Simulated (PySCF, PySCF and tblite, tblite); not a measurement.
# C₆H₈BrF: conformers and averaged spectra

Aim: find the conformers of C₆H₈BrF (`C=C(C)/C(F)=C\CBr`), weigh them, and average their properties.

Computed with tblite 0.8.0 (tight binding) and PySCF 2.14.0 (DFT, with response routines of our own); each step states its level. Atoms count from 0 throughout.

## 1. The starting structure

16 atoms, charge 0, multiplicity 1; geometry from: MMFF94s geometry.

Bonds of the start (Å): C0–C1 1.33, C0–H8 1.09, C0–H9 1.08, C1–C2 1.51, C1–C3 1.45, C2–H10 1.10, C2–H11 1.10, C2–H12 1.09, C3–C5 1.34, C3–F4 1.35, C5–C6 1.49, C5–H13 1.09, C6–Br7 1.94, C6–H14 1.09, C6–H15 1.10.

## 2. GFN2-xTB relaxation, conformer 1

The job: settings as JSON, then the geometry in Å.

```
{"job": {"xc": "GFN2-xTB", "basis": "xTB", "kind": "relax"}, "charge": 0, "multiplicity": 1}
C     -0.936100     1.437400    -0.044600
C     -0.944700     0.111900     0.112300
C     -1.851600    -0.579900     1.095700
C     -0.102900    -0.772200    -0.668800
F     -0.752900    -1.796200    -1.269300
C      1.224800    -0.731700    -0.807700
C      2.183500     0.217300    -0.165600
Br     2.992200     1.314000    -1.548800
H     -1.597100     2.076800     0.538400
H     -0.316800     1.929900    -0.773900
H     -2.474300     0.139700     1.649400
H     -2.548400    -1.256400     0.570500
H     -1.291800    -1.156300     1.832100
H      1.683300    -1.501400    -1.432400
H      2.995100    -0.319600     0.326000
H      1.730200     0.895700     0.575300
```

On the command line:

```bash
$ OMP_NUM_THREADS=1 python ens_run.py task.json out
```

This one command runs the whole study; its stages follow in the order run.

The program printed:

```text
step      E/eV     max force
  0    -699.05498    1.079
  1    -699.08902    0.519
  2    -699.09929    0.344
  3    -699.10580    0.230
  4    -699.11275    0.154
  5    -699.11467    0.128
  6    -699.11671    0.135
  7    -699.11793    0.086
  8    -699.11899    0.080
  9    -699.12009    0.093
 10    -699.12134    0.086
 11    -699.12255    0.076
 12    -699.12342    0.063
 13    -699.12404    0.060
 14    -699.12464    0.077
 15    -699.12526    0.071
 16    -699.12586    0.071
 17    -699.12647    0.063
 18    -699.12720    0.068
 19    -699.12806    0.076
 20    -699.12892    0.073
 21    -699.12971    0.080
 22    -699.13052    0.087
 23    -699.13151    0.080
 24    -699.13253    0.072
 25    -699.13334    0.077
 26    -699.13396    0.067
 27    -699.13462    0.066
 28    -699.13539    0.077
 29    -699.13614    0.072
 30    -699.13677    0.064
 31    -699.13737    0.063
 32    -699.13808    0.063
 33    -699.13886    0.064
 34    -699.13950    0.060
 35    -699.13994    0.045
 36    -699.14031    0.049
 37    -699.14067    0.041
 38    -699.14101    0.040
 39    -699.14101    0.039
 40    -699.14115    0.033
 41    -699.14145    0.043
 42    -699.14156    0.043
 43    -699.14177    0.039
 44    -699.14201    0.036
 45    -699.14228    0.048
 46    -699.14256    0.050
 47    -699.14280    0.042
 48    -699.14302    0.036
 49    -699.14325    0.047
 50    -699.14348    0.043
 51    -699.14367    0.031
 52    -699.14380    0.041
 53    -699.14396    0.042
 54    -699.14416    0.050
 55    -699.14434    0.043
 56    -699.14446    0.029
 57    -699.14456    0.023
 58    -699.14469    0.030
 59    -699.14484    0.034
 60    -699.14497    0.026
 61    -699.14505    0.027
 62    -699.14511    0.022
 63    -699.14519    0.026
 64    -699.14527    0.025
 65    -699.14534    0.031
 66    -699.14541    0.034
 67    -699.14549    0.028
 68    -699.14558    0.027
 69    -699.14567    0.025
 70    -699.14577    0.029
 71    -699.14590    0.034
 72    -699.14607    0.036
 73    -699.14628    0.045
 74    -699.14650    0.039
 75    -699.14670    0.034
 76    -699.14686    0.033
 77    -699.14702    0.029
 78    -699.14717    0.026
 79    -699.14731    0.032
 80    -699.14741    0.029
 81    -699.14749    0.023
 82    -699.14754    0.015
 83    -699.14759    0.018
 84    -699.14764    0.020
 85    -699.14769    0.019
 86    -699.14773    0.014
 87    -699.14776    0.010
 88    -699.14778    0.011
 89    -699.14781    0.012
 90    -699.14784    0.016
 91    -699.14788    0.016
 92    -699.14792    0.014
 93    -699.14797    0.016
 94    -699.14802    0.016
 95    -699.14807    0.016
 96    -699.14810    0.014
 97    -699.14813    0.014
 98    -699.14817    0.014
 99    -699.14820    0.017
100    -699.14824    0.014
101    -699.14826    0.012
102    -699.14828    0.012
103    -699.14830    0.013
104    -699.14833    0.019
105    -699.14836    0.023
106    -699.14839    0.022
107    -699.14841    0.015
108    -699.14843    0.009
109    -699.14844    0.007
110    -699.14844    0.005
111    -699.14845    0.007
112    -699.14845    0.005
113    -699.14845    0.006
114    -699.14846    0.006
115    -699.14846    0.006
116    -699.14847    0.010
117    -699.14847    0.008
118    -699.14848    0.007
119    -699.14848    0.003
```

Relaxing gained 0.093 eV and moved the atoms by 0.21 Å on average (rms).

**GFN2-xTB relaxation, conformer 2**

The job: settings as JSON, then the geometry in Å.

```
{"job": {"xc": "GFN2-xTB", "basis": "xTB", "kind": "relax"}, "charge": 0, "multiplicity": 1}
C     -0.727500    -1.230900    -1.075900
C     -0.928500    -0.229800    -0.200700
C     -2.004400     0.782400    -0.354000
C     -0.137400    -0.092200     1.009600
F     -0.848700    -0.033600     2.175000
C      1.191800    -0.003300     1.114100
C      2.188000     0.018100     0.001500
Br     3.271000     1.633400     0.184000
H     -1.352000    -1.322000    -1.960100
H      0.019900    -1.991100    -0.927200
H     -2.580600     0.631600    -1.285800
H     -2.729000     0.731100     0.475500
H     -1.596900     1.797800    -0.381800
H      1.607300     0.083200     2.119900
H      1.747800     0.065000    -0.992000
H      2.871500    -0.830900     0.086500
```

The program printed:

```text
step      E/eV     max force
  0    -699.04184    1.243
  1    -699.07451    0.972
  2    -699.08749    0.224
  3    -699.09199    0.196
  4    -699.09729    0.157
  5    -699.09871    0.136
  6    -699.10124    0.117
  7    -699.10254    0.120
  8    -699.10362    0.109
  9    -699.10444    0.087
 10    -699.10534    0.081
 11    -699.10612    0.069
 12    -699.10686    0.072
 13    -699.10769    0.076
 14    -699.10866    0.079
 15    -699.10959    0.067
 16    -699.11026    0.061
 17    -699.11077    0.063
 18    -699.11133    0.063
 19    -699.11199    0.080
 20    -699.11266    0.072
 21    -699.11325    0.055
 22    -699.11382    0.056
 23    -699.11447    0.070
 24    -699.11513    0.076
 25    -699.11570    0.056
 26    -699.11616    0.049
 27    -699.11659    0.047
 28    -699.11698    0.061
 29    -699.11728    0.061
 30    -699.11750    0.044
 31    -699.11767    0.030
 32    -699.11767    0.030
 33    -699.11774    0.019
 34    -699.11784    0.022
 35    -699.11787    0.019
 36    -699.11793    0.025
 37    -699.11799    0.027
 38    -699.11806    0.022
 39    -699.11814    0.026
 40    -699.11822    0.027
 41    -699.11832    0.026
 42    -699.11844    0.027
 43    -699.11859    0.032
 44    -699.11875    0.041
 45    -699.11892    0.035
 46    -699.11908    0.039
 47    -699.11922    0.031
 48    -699.11933    0.029
 49    -699.11941    0.026
 50    -699.11949    0.024
 51    -699.11957    0.019
 52    -699.11964    0.017
 53    -699.11969    0.018
 54    -699.11974    0.022
 55    -699.11980    0.026
 56    -699.11985    0.018
 57    -699.11989    0.014
 58    -699.11992    0.010
 59    -699.11994    0.012
 60    -699.11997    0.014
 61    -699.11999    0.014
 62    -699.12001    0.011
 63    -699.12004    0.016
 64    -699.12006    0.015
 65    -699.12008    0.013
 66    -699.12010    0.012
 67    -699.12012    0.011
 68    -699.12014    0.014
 69    -699.12017    0.014
 70    -699.12019    0.014
 71    -699.12021    0.011
 72    -699.12022    0.009
 73    -699.12024    0.008
 74    -699.12024    0.008
 75    -699.12025    0.006
 76    -699.12025    0.006
 77    -699.12026    0.005
 78    -699.12026    0.004
```

The energy fell by 0.078 eV, and the atoms moved 0.11 Å (root mean square).

## 3. GFN2-xTB relaxation, conformer 3

The job: settings as JSON, then the geometry in Å.

```
{"job": {"xc": "GFN2-xTB", "basis": "xTB", "kind": "relax"}, "charge": 0, "multiplicity": 1}
C     -2.039900     1.155900    -0.030800
C     -0.982000     0.378800    -0.248300
C     -1.126000    -1.117000    -0.383300
C      0.325400     0.983400    -0.465800
F      0.315000     2.099500    -1.206300
C      1.523100     0.567200    -0.028400
C      1.864300    -0.543700     0.894800
Br     2.697800    -1.966100    -0.124800
H     -3.039500     0.740300     0.088600
H     -1.963700     2.239400     0.031100
H     -0.543600    -1.492900    -1.227000
H     -0.843500    -1.642300     0.526400
H     -2.182100    -1.385100    -0.581200
H      2.381800     1.173400    -0.339500
H      1.007600    -0.960100     1.432000
H      2.597800    -0.221800     1.651200
```

The program printed:

```text
step      E/eV     max force
  0    -698.99879    1.285
  1    -699.04092    0.772
  2    -699.05330    0.471
  3    -699.06036    0.263
  4    -699.06671    0.125
  5    -699.06811    0.103
  6    -699.06982    0.085
  7    -699.07099    0.093
  8    -699.07202    0.084
  9    -699.07293    0.087
 10    -699.07388    0.075
 11    -699.07470    0.070
 12    -699.07525    0.059
 13    -699.07571    0.057
 14    -699.07619    0.062
 15    -699.07662    0.066
 16    -699.07698    0.062
 17    -699.07739    0.051
 18    -699.07797    0.064
 19    -699.07870    0.071
 20    -699.07938    0.067
 21    -699.07990    0.057
 22    -699.08039    0.050
 23    -699.08103    0.071
 24    -699.08171    0.070
 25    -699.08231    0.079
 26    -699.08285    0.074
 27    -699.08346    0.068
 28    -699.08425    0.086
 29    -699.08514    0.075
 30    -699.08599    0.081
 31    -699.08689    0.085
 32    -699.08795    0.085
 33    -699.08892    0.076
 34    -699.08951    0.046
 35    -699.08977    0.036
 36    -699.08977    0.036
 37    -699.08986    0.034
 38    -699.09018    0.025
 39    -699.09024    0.024
 40    -699.09043    0.024
 41    -699.09054    0.030
 42    -699.09065    0.025
 43    -699.09076    0.025
 44    -699.09091    0.031
 45    -699.09108    0.039
 46    -699.09124    0.032
 47    -699.09137    0.036
 48    -699.09149    0.029
 49    -699.09160    0.023
 50    -699.09168    0.022
 51    -699.09175    0.021
 52    -699.09182    0.024
 53    -699.09190    0.024
 54    -699.09197    0.019
 55    -699.09204    0.020
 56    -699.09211    0.019
 57    -699.09220    0.028
 58    -699.09232    0.036
 59    -699.09247    0.039
 60    -699.09267    0.039
 61    -699.09289    0.043
 62    -699.09311    0.037
 63    -699.09331    0.028
 64    -699.09349    0.036
 65    -699.09370    0.043
 66    -699.09396    0.043
 67    -699.09428    0.045
 68    -699.09469    0.052
 69    -699.09520    0.071
 70    -699.09589    0.095
 71    -699.09670    0.083
 72    -699.09751    0.075
 73    -699.09818    0.061
 74    -699.09866    0.054
 75    -699.09900    0.050
 76    -699.09923    0.034
 77    -699.09930    0.035
 78    -699.09950    0.033
 79    -699.09960    0.025
 80    -699.09980    0.021
 81    -699.09990    0.024
 82    -699.10002    0.027
 83    -699.10012    0.033
 84    -699.10028    0.037
 85    -699.10045    0.035
 86    -699.10061    0.029
 87    -699.10076    0.031
 88    -699.10091    0.028
 89    -699.10104    0.027
 90    -699.10116    0.024
 91    -699.10128    0.026
 92    -699.10141    0.028
 93    -699.10157    0.033
 94    -699.10174    0.030
 95    -699.10190    0.029
 96    -699.10204    0.031
 97    -699.10217    0.025
 98    -699.10229    0.025
 99    -699.10237    0.022
100    -699.10243    0.016
101    -699.10249    0.017
102    -699.10257    0.021
103    -699.10264    0.017
104    -699.10269    0.012
105    -699.10271    0.011
106    -699.10273    0.011
107    -699.10275    0.014
108    -699.10278    0.014
109    -699.10279    0.013
110    -699.10280    0.011
111    -699.10282    0.011
112    -699.10285    0.015
113    -699.10288    0.017
114    -699.10292    0.015
115    -699.10296    0.017
116    -699.10301    0.020
117    -699.10308    0.022
118    -699.10316    0.024
119    -699.10325    0.028
120    -699.10333    0.020
121    -699.10340    0.019
122    -699.10347    0.018
123    -699.10352    0.015
124    -699.10357    0.018
125    -699.10361    0.019
126    -699.10366    0.017
127    -699.10370    0.017
128    -699.10375    0.024
129    -699.10381    0.026
130    -699.10387    0.020
131    -699.10391    0.012
132    -699.10393    0.008
133    -699.10394    0.008
134    -699.10395    0.009
135    -699.10396    0.009
136    -699.10397    0.008
137    -699.10398    0.004
138    -699.10398    0.005
139    -699.10398    0.004
```

Relaxing gained 0.105 eV and moved the atoms by 0.37 Å on average (rms).

## 4. Shieldings, conformer 1: CAM-B3LYP/pcSseg-1 in cyclohexane

The job: settings as JSON, then the geometry in Å.

```
{"job": {"xc": "CAM-B3LYP", "basis": "pcSseg-1", "solvent": "cyclohexane", "kind": "nmr", "pop": true}, "charge": 0, "multiplicity": 1}
C     -0.793486     1.413093     0.047766
C     -0.919551     0.095448     0.167276
C     -1.966148    -0.552811     1.023271
C     -0.055760    -0.835964    -0.566963
F     -0.716548    -1.911537    -1.060448
C      1.263536    -0.801568    -0.757877
C      2.173519     0.232773    -0.229236
Br     2.640681     1.565558    -1.625278
H     -1.438507     2.081689     0.591821
H     -0.084886     1.873634    -0.617068
H     -2.577651     0.197538     1.515593
H     -2.605835    -1.188408     0.412318
H     -1.498147    -1.183898     1.778681
H      1.712124    -1.591947    -1.343709
H      3.129833    -0.191830     0.071034
H      1.729228     0.807173     0.581407
```

The program printed:

```text
coarse grid: 63488 points
cycle   1  E = -2907.0076088305  dE = -6.423e-02  |g| = 8.709e-01  |ddm| = 3.692e+00
cycle   2  E = -2907.0080603889  dE = -4.516e-04  |g| = 7.033e-01  |ddm| = 8.908e-01
cycle   3  E = -2907.0741792048  dE = -6.612e-02  |g| = 1.931e-01  |ddm| = 5.507e-01
cycle   4  E = -2907.0799622331  dE = -5.783e-03  |g| = 3.802e-02  |ddm| = 1.364e-01
cycle   5  E = -2907.0801738273  dE = -2.116e-04  |g| = 7.909e-03  |ddm| = 3.519e-02
cycle   6  E = -2907.0801903369  dE = -1.651e-05  |g| = 2.733e-03  |ddm| = 1.015e-02
cycle   7  E = -2907.0801923360  dE = -1.999e-06  |g| = 9.813e-04  |ddm| = 4.097e-03
final grid: 134904 points
cycle   8  E = -2907.0801606784  dE = -4.563e-08  |g| = 1.155e-03  |ddm| = 2.413e-03
cycle   9  E = -2907.0801605232  dE =  1.551e-07  |g| = 1.449e-03  |ddm| = 1.947e-03
cycle  10  E = -2907.0801609534  dE = -4.302e-07  |g| = 1.039e-04  |ddm| = 1.051e-03
cycle  11  E = -2907.0801609557  dE = -2.266e-09  |g| = 1.915e-05  |ddm| = 1.057e-04
cycle  12  E = -2907.0801609562  dE = -4.993e-10  |g| = 1.281e-05  |ddm| = 1.052e-04
converged SCF energy = -2907.0801609562

GIAO shielding tensors (ppm)
atom      isotropic    diamagn.    paramagn.     s11        s22        s33       span
  0 C       54.280     254.204    -199.924    -54.620     63.008    154.450    209.070
  1 C       37.917     262.643    -224.726    -80.837     46.450    148.136    228.973
  2 C      162.519     243.591     -81.071    148.181    153.371    186.006     37.826
  3 C        6.015     250.805    -244.789    -98.443     50.315     66.174    164.617
  4 F      283.677     477.564    -193.887    203.412    297.800    349.819    146.406
  5 C       67.673     258.626    -190.953    -25.495     78.699    149.813    175.308
  6 C      141.000     246.315    -105.315    110.168    143.101    169.729     59.561
  7 Br    2148.837    3123.125    -974.288   1513.275   1891.038   3042.199   1528.924
  8 H       25.910      30.876      -4.966     23.757     25.022     28.951      5.194
  9 H       25.773      31.947      -6.175     21.816     27.031     28.471      6.655
 10 H       29.858      28.814       1.044     25.767     28.728     35.079      9.312
 11 H       29.267      27.792       1.474     24.507     28.768     34.525     10.019
 12 H       29.907      28.579       1.328     26.118     28.160     35.443      9.325
 13 H       25.852      30.883      -5.031     22.186     25.948     29.422      7.236
 14 H       27.469      27.954      -0.486     20.633     26.784     34.989     14.355
 15 H       27.492      30.762      -3.270     23.278     25.365     33.834     10.556
```

Run time: 85 s. Hardware: 1 thread of Arm Neoverse N1, shared host; peak memory 1.1 GiB.

This run: HOMO -8.30 eV, LUMO -0.11 eV; dipole 2.45 D.

Orbitals, density, ELF and potential are computed afterwards from the orbital file.

Frontier orbitals at CAM-B3LYP/pcSseg-1, with the share of their density that lies nearest to each atom:

```
orbital  energy (eV)                                    lies on
   HOMO        -8.30  C5 26 %; C0, C3 about 16 % each; Br7 12 %
   LUMO        -0.11  C3 18 %; Br7 16 %; C0, C5 about 13 % each
```

ELF in a plane through or near 7 of the atoms.

Ten even steps from ' ' (0.00) to '@' (1.00):
```
                                                        
                                                        
                                                        
          ......                ++##++                  
      ::==******++..    ==::..==@@@@@@##                
    ::++##%%%%%%##--  --@@%%**##@@@@@@##                
  ..++##%%**--**%%==  ==@@@@##..##@@##..                
  ::**%%%%::++::**--  ::%%%%==##--++..  ..--::          
  ::**%%%%--::::**--      ::++%%%%++....**##++..        
  ..++##%%##****++--::    ::==::::++++--++==::          
    ..--==--::::--##****++++%%@@==##**##%%**::          
                --++..**%%++::%%==::++@@@@@@##..        
              ::##@@==++##::--==..  ::@@@@@@@@::        
              %%@@@@@@==::--**##++::  **@@@@**          
            ..@@@@@@@@..  ==##%%##==    ....            
              ++@@@@**    --++**++::                    
                            ....                        
                                                        
                                                        
                                                        
```
The map spans 11.6 Å across and 9.7 Å up, centred on the molecule. Atoms in the plane (x, y in Å): C0 (0.6, 1.4), C1 (0.9, 0.2), C3 (-0.1, -0.9), C5 (-1.4, -1.0), H8 (1.3, 2.2), H11 (2.7, -1.0), H13 (-1.9, -1.9).

log10 of the density (e/Å³) in the same plane.

Ten even steps from ' ' (-4.0) to '@' (1.4):
```
                                                        
                                                        
        ..........      ....::::::::::..                
    ..::::--------::..::::------====--::..              
  ..::--====++++==------====++++****++==::..            
..::--==++******++======++******####**==--::..          
..--==++**######**++==++**####%%####**==----::..        
::--==**##%%@@%%##**++++**####@@##**++======--::..      
..--==++**##%%####**++==++**########**++++++==--::      
..--==++****####****++++++**####@@##******++==--::..    
  ::--==++++++****########################**++--::..    
  ..::----====++**##%%####@@%%##******####**++--::..    
      ..::--==++**##############**++++**##**==--::      
        ..::--++**####****######**++==++++++==::..      
          ..--==++****++++**####**++==------::..        
          ..::--==++======++++**++==--::::....          
            ....::::::::::--====--::..                  
                ..............::..                      
                                                        
                                                        
```
The map spans 11.6 Å across and 9.7 Å up, centred on the molecule. Atoms in the plane (x, y in Å): C0 (0.6, 1.4), C1 (0.9, 0.2), C3 (-0.1, -0.9), C5 (-1.4, -1.0), H8 (1.3, 2.2), H11 (2.7, -1.0), H13 (-1.9, -1.9).

On the surface of density 0.002 e/bohr³ the electrostatic potential runs from -0.78 V near Br7 to 1.08 V near H14.

(Continued in part 2 of 2.)
